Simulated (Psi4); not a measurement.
**TiF3 (SMILES [F][Ti]([F])[F]): U-wB97M-V/def2-SVPD**

Aim: the vertical ionisation energy of TiF3 at U-wB97M-V/def2-SVPD, from 2 runs. 

The calculation is run with Psi4 1.11.

2 further runs of the same task are left out: 2 set aside as unsound or not needed.

### 1 The system as given

TiF3 has 4 atoms, charge 0, and is taken as a doublet. SMILES: `[F][Ti]([F])[F]`. The shape comes from GFN2-xTB, which is rough for such elements, and wasn't checked as a minimum.

Bond lengths: Ti1–F2 1.693 Å, Ti1–F3 1.693 Å, Ti1–F4 1.693 Å. Angles: F2–Ti1–F3 120.0°, F2–Ti1–F4 120.0°, F3–Ti1–F4 120.0°.

### 2 A single-point energy at U-wB97M-V/def2-SVPD

Contents of job.inp:

```
memory 1600 MB

molecule geom {
  0 2
  Ti
  F 1 R2
  F 1 R3 2 A3
  F 1 R4 3 A4 2 D4

  R2 = 1.693168
  R3 = 1.693163
  A3 = 120.01186
  R4 = 1.693083
  A4 = 119.99233
  D4 = 179.96405
  symmetry c1
}

set reference uks
set puream true
set e_convergence 1e-09
set d_convergence 1e-08
set scf_type pk
set dft_radial_points 99
set dft_spherical_points 590
set maxiter 200

result = energy("wb97m-v/def2-SVPD")
print_variables()
```

The run is started by

```
$ psi4 -n 1 job.inp job.out
```

job.out:

```text
[...]
  Running in c1 symmetry.
[...]
  Nuclear repulsion =  229.498583060796363
[...]
  Multiplicity = 2
[...]
  Nalpha       = 25
  Nbeta        = 24
[...]
    Number of basis functions: 103
[...]
   @UKS iter   1: -1148.47322164192474   -1.08913e+00   8.43593e-03 DIIS/ADIIS
[...]
   @UKS iter  12: -1148.74527046378989   -6.59384e-12   3.56121e-09 DIIS
[...]
   @S^2 Observed:                7.511381260E-01
[...]
    Orbital Energies [Eh]
    ---------------------
    Alpha Occupied:
       1A   -179.360312     2A    -24.922766     3A    -24.922738
       4A    -24.922722     5A    -20.187179     6A    -16.831573
       7A    -16.830930     8A    -16.830930     9A     -2.592967
      10A     -1.711351    11A     -1.711344    12A     -1.682231
      13A     -1.291356    14A     -1.262064    15A     -1.262043
      16A     -0.604893    17A     -0.604891    18A     -0.595340
      19A     -0.571595    20A     -0.571579    21A     -0.553814
      22A     -0.547657    23A     -0.547656    24A     -0.543126
      25A     -0.337786
    Alpha Virtual:
[...]
  @UKS Final Energy: -1148.74527046378989
   => Energetics <=
    Nuclear Repulsion Energy =            229.4985830607963635
    One-Electron Energy =               -2038.3198456939687730
    Two-Electron Energy =                 716.0402468627110011
    DFT Exchange-Correlation Energy =     -56.1680486064496094
    Empirical Dispersion Energy =           0.0000000000000000
    VV10 Nonlocal Energy =                  0.2037939131211823
    Total Energy =                      -1148.7452704637898933
[...]
 Multipole Moments:
 ------------------------------------------------------------------------------------
     Multipole            Electronic (a.u.)      Nuclear  (a.u.)        Total (a.u.)
 ------------------------------------------------------------------------------------
 L = 1.  Multiply by 2.5417464519 to convert [e a0] to [Debye]
 Dipole X            :          0.0008072           -0.0002248            0.0005824
 Dipole Y            :          0.0000585           -0.0000410            0.0000176
 Dipole Z            :          0.0000106           -0.0000369           -0.0000263
 Magnitude           :                                                    0.0005833
[...]
```

Run time: 1.8 min. Hardware: 1 thread of Intel Xeon at 2.70GHz, shared host; peak memory 0.83 GiB.

### 3 The singlet cation

Contents of f3ti.inp:

```
memory 1.6 GB

molecule molecule1 {
  1 1
  Ti
  F 1 1.693168
  F 1 1.693163 2 120.01186
  F 1 1.693083 3 119.99233 2 179.96405
  units angstrom
  symmetry c1
}

set {
  basis                def2-SVPD
  reference            rks
  puream               true
  e_convergence        1e-09
  d_convergence        1e-08
  scf_type             pk
  dft_radial_points    99
  dft_spherical_points 590
}

energy("wb97m-v")
print_variables()
```

The run is started by

```
$ psi4 -n 1 f3ti.inp f3ti.out
```

f3ti.out:

```text
[...]
  Running in c1 symmetry.
[...]
  Nuclear repulsion =  229.498583060796363
[...]
  Multiplicity = 1
[...]
  Nalpha       = 24
  Nbeta        = 24
[...]
    Number of basis functions: 103
[...]
   @RKS iter   1: -1147.94915469481771   -5.65066e-01   9.71304e-03 DIIS/ADIIS
[...]
   @RKS iter  12: -1148.40137187320352   -5.27507e-11   7.77704e-09 DIIS
[...]
    Orbital Energies [Eh]
    ---------------------
    Doubly Occupied:
       1A   -179.772923     2A    -25.211843     3A    -25.211808
       4A    -25.211792     5A    -20.594160     6A    -17.241942
       7A    -17.238537     8A    -17.238536     9A     -2.953490
      10A     -2.058115    11A     -2.058107    12A     -2.043342
      13A     -1.569482    14A     -1.542894    15A     -1.542866
      16A     -0.885852    17A     -0.885847    18A     -0.869099
      19A     -0.849799    20A     -0.849778    21A     -0.821748
      22A     -0.816700    23A     -0.816697    24A     -0.812472
[...]
  @RKS Final Energy: -1148.40137187320352
   => Energetics <=
    Nuclear Repulsion Energy =            229.4985830607963635
    One-Electron Energy =               -2022.6786340020753414
    Two-Electron Energy =                 700.4753554173202019
    DFT Exchange-Correlation Energy =     -55.8980779836534083
    Empirical Dispersion Energy =           0.0000000000000000
    VV10 Nonlocal Energy =                  0.2014016344086141
    Total Energy =                      -1148.4013718732037432
[...]
 Multipole Moments:
 ------------------------------------------------------------------------------------
     Multipole            Electronic (a.u.)      Nuclear  (a.u.)        Total (a.u.)
 ------------------------------------------------------------------------------------
 L = 1.  Multiply by 2.5417464519 to convert [e a0] to [Debye]
 Dipole X            :          0.0011828           -0.0002248            0.0009580
 Dipole Y            :          0.0000419           -0.0000410            0.0000009
 Dipole Z            :          0.0000304           -0.0000369           -0.0000065
 Magnitude           :                                                    0.0009581
[...]
```

Wall time 1.8 min (1 thread of Intel Xeon at 2.70GHz, shared host); peak memory 0.82 GiB.

### 4 Outcome

At U-wB97M-V/def2-SVPD:

| quantity | value |
| --- | --- |
| doublet TiF3: total energy | -1148.74527 Eh |
| doublet TiF3: dipole moment | 0.00 D |
| doublet TiF3: HOMO energy (highest over α and β) | -9.19 eV |
| doublet TiF3: LUMO energy (lowest over α and β) | -0.88 eV |
| doublet TiF3: ⟨S²⟩ | 0.751 |
| singlet cation: total energy | -1148.40137 Eh |
| singlet cation: HOMO energy | -22.11 eV |
| singlet cation: LUMO energy | -9.57 eV |
| singlet cation: HOMO–LUMO gap | 12.54 eV |
| vertical ionisation energy (to the singlet cation) | 9.358 eV |

**Reading.** The vertical ionisation energy comes to 9.36 eV (903 kJ/mol). 
